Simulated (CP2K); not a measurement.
# PBE/TZV2P-MOLOPT-PBE-GTH (core potential) run of C3H9In (trimethylindium (TMIn))

What is the energy change on altering one bond length of C3H9In (trimethylindium (TMIn)) at PBE/TZV2P-MOLOPT-PBE-GTH (core potential)? 

The results are computed with CP2K 2026.2.

### 1 The system as given

C3H9In: 13 atoms, total charge 0, spin state singlet. As SMILES, `[CH3][In]([CH3])[CH3]`. The coordinates come from a PBE0-D4/def2-TZVP relaxation.

Bond lengths: C1–In2 2.164 Å, In2–C3 2.164 Å, In2–C4 2.164 Å, C1–H5 1.091 Å, C1–H6 1.094 Å, C1–H7 1.091 Å, C3–H8 1.091 Å, C3–H9 1.091 Å, C3–H10 1.094 Å, C4–H11 1.091 Å, C4–H12 1.094 Å, C4–H13 1.091 Å. Some angles: C1–In2–C3 120.0°, C1–In2–C4 120.1°, C3–In2–C4 119.9°, In2–C1–H5 111.3°, In2–C1–H6 109.3°, In2–C1–H7 111.3°, In2–C3–H8 111.3°, In2–C3–H9 111.4°, In2–C3–H10 109.2°, In2–C4–H11 111.4°.

### 2 A single-point energy at PBE/TZV2P-MOLOPT-PBE-GTH (core potential)

Input file molecule.inp:

```
&FORCE_EVAL
    METHOD QUICKSTEP
    &DFT
        BASIS_SET_FILE_NAME BASIS_MOLOPT_UZH
        POTENTIAL_FILE_NAME POTENTIAL_UZH
        &QS
            METHOD GPW
            EPS_DEFAULT 1.0E-10
        &END
        &MGRID
            CUTOFF 400
            REL_CUTOFF 50
            NGRIDS 4
        &END
        &POISSON
            PERIODIC NONE
            POISSON_SOLVER MULTIPOLE
        &END
        &SCF
            SCF_GUESS ATOMIC
            EPS_SCF 1.0E-06
            MAX_SCF 40
            &OT
                MINIMIZER DIIS
                PRECONDITIONER FULL_SINGLE_INVERSE
            &END
            &OUTER_SCF
                EPS_SCF 1.0E-06
                MAX_SCF 8
            &END
        &END
        &XC
            &XC_FUNCTIONAL PBE
            &END
        &END
        &PRINT
            &MOMENTS
                PERIODIC F
                REFERENCE COM
                MAX_MOMENT 1
            &END
            &MO_CUBES
                NLUMO 1
                NHOMO -1
                WRITE_CUBE F
            &END
            &HIRSHFELD OFF
            &END
        &END
    &END
    &SUBSYS
        &CELL
            ABC 11.3 12.3 11.2
            PERIODIC NONE
        &END
        &COORD
            SCALED T
            C    0.42827876   0.65778455   0.40520089
            In   0.47377434   0.50321545   0.48519196
            C    0.60363274   0.49628049   0.62696875
            C    0.38842035   0.35566260   0.42480804
            H    0.50222566   0.71470325   0.40958482
            H    0.35405752   0.69367886   0.45393304
            H    0.40126106   0.64795528   0.31229911
            H    0.58603097   0.42883333   0.68770089
            H    0.60588053   0.57197967   0.67770982
            H    0.69141150   0.48375203   0.58818304
            H    0.36203982   0.36170325   0.33133482
            H    0.30858850   0.34163008   0.47783482
            H    0.44617257   0.28529675   0.43606696
        &END
        &KIND C
            BASIS_SET TZV2P-MOLOPT-PBE-GTH-q4
            POTENTIAL GTH-PBE-q4
        &END
        &KIND In
            BASIS_SET TZV2P-MOLOPT-PBE-GTH-q13
            POTENTIAL GTH-PBE-q13
        &END
        &KIND H
            BASIS_SET TZV2P-MOLOPT-PBE-GTH-q1
            POTENTIAL GTH-PBE-q1
        &END
    &END
&END
&GLOBAL
    PROJECT molecule
    RUN_TYPE ENERGY
    PRINT_LEVEL MEDIUM
&END
```

Run with:

```console
$ OMP_NUM_THREADS=1 cp2k.psmp molecule.inp > molecule.out
```

Output:

```text
CP2K| version string:                                       CP2K version 2026.2
[...]
 GLOBAL| Method name                                                        CP2K
[...]
 GLOBAL| Run type                                                         ENERGY
[...]
 DFT| Spin restricted Kohn-Sham (RKS) calculation                            RKS
 DFT| Multiplicity                                                             1
[...]
 DFT| Charge                                                                   0
[...]
 FUNCTIONAL| PBE:
 QS| Method:                                                                 GPW
[...]
 QS| Density cutoff [a.u.]:                                                200.0
[...]
 QS| Relative density cutoff [a.u.]:                                        25.0
[...]
                             - Atoms:                                         13
[...]
                             - Spherical basis functions:                    254
[...]
 Number of electrons:                                                         34
[...]
     1 OT DIIS     0.80E-01    2.2     0.09834621       -75.1305544051 -7.51E+01
[...]
     6 OT DIIS     0.80E-01    2.1     0.00000044       -78.6748878944 -8.49E-10
  *** SCF run converged in     6 steps ***
[...]
  Overlap energy of the core charge distribution:               0.00000274617997
  Self energy of the core charge distribution:               -142.61413798782564
  Core Hamiltonian energy:                                     45.14037695488229
  Hartree energy:                                              34.67844798744618
  Exchange-correlation energy:                                -15.87957759508209
  Total energy:                                               -78.67488789439929
[...]
                     Mulliken Population Analysis
 #  Atom  Element  Kind  Atomic population                           Net charge
       1     C        1          4.066022                             -0.066022
       2     In       2         12.560889                              0.439111
       3     C        1          4.065282                             -0.065282
       4     C        1          4.066586                             -0.066586
       5     H        3          1.022527                             -0.022527
       6     H        3          1.034792                             -0.034792
       7     H        3          1.023263                             -0.023263
       8     H        3          1.022625                             -0.022625
       9     H        3          1.022430                             -0.022430
      10     H        3          1.035377                             -0.035377
      11     H        3          1.023099                             -0.023099
      12     H        3          1.034436                             -0.034436
[...]
  Dipole moment [Debye]
    X= -0.7403486E-02 Y=  0.2201879E-02 Z=  0.6786049E-02  Total=      0.0102816
[...]
 HOMO - LUMO gap [eV] :    4.278711
 ENERGY| Total FORCE_EVAL ( QS ) energy [hartree]            -78.674887894399291
[...]
```

Run time: 1.7 min. Hardware: 1 thread of Intel Xeon 6975P-C (Granite Rapids), shared host; peak memory 1.1 GiB.

### 3 The distorted shape, same level

Input file gas.inp:

```
&GLOBAL
   PROJECT gas
   RUN_TYPE ENERGY
   PRINT_LEVEL MEDIUM
&END
&FORCE_EVAL
   METHOD QS
   &DFT
      BASIS_SET_FILE_NAME BASIS_MOLOPT_UZH
      POTENTIAL_FILE_NAME POTENTIAL_UZH
      CHARGE 0
      MULTIPLICITY 1
      &QS
         METHOD GPW
         EPS_DEFAULT 1.0E-10
      &END
      &MGRID
         CUTOFF 400
         REL_CUTOFF 50
         NGRIDS 4
      &END
      &POISSON
         PERIODIC NONE
         POISSON_SOLVER MULTIPOLE
      &END
      &SCF
         SCF_GUESS ATOMIC
         EPS_SCF 1.0E-06
         MAX_SCF 150
         ADDED_MOS 10
         &DIAGONALIZATION
            ALGORITHM STANDARD
         &END
         &MIXING
            METHOD PULAY_MIXING
            ALPHA 0.4
            NBUFFER 8
         &END
      &END
      &XC
         &XC_FUNCTIONAL PBE
         &END
      &END
      &PRINT
         &MOMENTS
            PERIODIC F
            REFERENCE COM
            MAX_MOMENT 1
         &END
         &MO ON
            ENERGIES T
            OCCUPATION_NUMBERS T
            NDIGITS 6
            &EACH
               QS_SCF 0
            &END
            ADD_LAST NUMERIC
         &END
         &HIRSHFELD OFF
         &END
      &END
   &END
   &SUBSYS
      &CELL
         ABC [angstrom] 11.3 12.8 11.2
         PERIODIC NONE
      &END
      &COORD
         SCALED T
         C    0.42827876   0.62974320   0.40520089
         In   0.47377434   0.48121195   0.48519196
         C    0.60363274   0.47454789   0.62696875
         C    0.38842035   0.33942289   0.42480804
         H    0.56138248   0.72819430   0.41309196
         H    0.35405752   0.66423539   0.45393304
         H    0.40126106   0.62029789   0.31229911
         H    0.58603097   0.40973539   0.68770089
         H    0.60588053   0.54729008   0.67770982
         H    0.69141150   0.46250883   0.58818304
         H    0.36203982   0.34522758   0.33133482
         H    0.30858850   0.32593852   0.47783482
         H    0.44617257   0.27180570   0.43606696
      &END
      &KIND C
         BASIS_SET TZV2P-MOLOPT-PBE-GTH-q4
         POTENTIAL GTH-PBE-q4
      &END
      &KIND In
         BASIS_SET TZV2P-MOLOPT-PBE-GTH-q13
         POTENTIAL GTH-PBE-q13
      &END
      &KIND H
         BASIS_SET TZV2P-MOLOPT-PBE-GTH-q1
         POTENTIAL GTH-PBE-q1
      &END
   &END
&END
```

Run with:

```console
$ OMP_NUM_THREADS=1 cp2k.psmp gas.inp > gas.out
```

Output, shortened:

```text
CP2K| version string:                                       CP2K version 2026.2
[...]
 GLOBAL| Method name                                                        CP2K
[...]
 GLOBAL| Run type                                                         ENERGY
[...]
 DFT| Spin restricted Kohn-Sham (RKS) calculation                            RKS
 DFT| Multiplicity                                                             1
[...]
 DFT| Charge                                                                   0
[...]
 FUNCTIONAL| PBE:
 QS| Method:                                                                 GPW
[...]
 QS| Density cutoff [a.u.]:                                                200.0
[...]
 QS| Relative density cutoff [a.u.]:                                        25.0
[...]
                             - Atoms:                                         13
[...]
                             - Spherical basis functions:                    254
[...]
 Number of electrons:                                                         34
[...]
     1 NoMix/Diag. 0.40E+00    2.1     1.53274683       -77.7580762096 -7.78E+01
[...]
    24 Pulay/Diag. 0.40E+00    2.5     0.00000025       -78.5572303875 -1.34E-07
  *** SCF run converged in    24 steps ***
[...]
  Overlap energy of the core charge distribution:               0.00000243505961
  Self energy of the core charge distribution:               -142.61413798782564
  Core Hamiltonian energy:                                     44.78480687229017
  Hartree energy:                                              34.98465995862392
  Exchange-correlation energy:                                -15.71256166560089
  Total energy:                                               -78.55723038745285
[...]
                     Mulliken Population Analysis
 #  Atom  Element  Kind  Atomic population                           Net charge
       1     C        1          4.119869                             -0.119869
       2     In       2         12.623491                              0.376509
       3     C        1          4.059480                             -0.059480
       4     C        1          4.061430                             -0.061430
[...]
  Dipole moment [Debye]
    X= -0.7167704E+00 Y= -0.1068446E+01 Z=  0.9008380E-01  Total=      1.2897489
 ENERGY| Total FORCE_EVAL ( QS ) energy [hartree]            -78.557230387452847
[...]
```

It took 64 s on 1 thread of Intel Xeon 6975P-C (Granite Rapids), shared host; peak memory 2 GiB.

### 4 Summary of results

Level: PBE/TZV2P-MOLOPT-PBE-GTH (core potential).

| quantity | value |
| --- | --- |
| first shape: total energy | -78.67489 Eh |
| first shape: dipole moment | 0.01 D |
| first shape: HOMO energy | -5.84 eV |
| first shape: LUMO energy | -1.56 eV |
| first shape: HOMO–LUMO gap | 4.28 eV |
| distorted shape: total energy | -78.55723 Eh |
| distorted shape: dipole moment | 1.29 D |
| distorted shape: HOMO energy | -5.92 eV |
| distorted shape: LUMO energy | -2.58 eV |
| distorted shape: HOMO–LUMO gap | 3.34 eV |
| energy change with the C1–H5 bond stretched from 1.091 to 1.964 Å | 3.202 eV |

One bond (distorted shape) is far stretched, which a spin-restricted single reference describes badly; a broken-symmetry solution may lie lower. With the C1–H5 bond stretched from 1.091 to 1.964 Å the energy rises by 3.20 eV (74 kcal/mol). The first shape isn't relaxed at this level, so the change isn't measured from a minimum. A restricted reference can't describe the breaking bond well at this length.
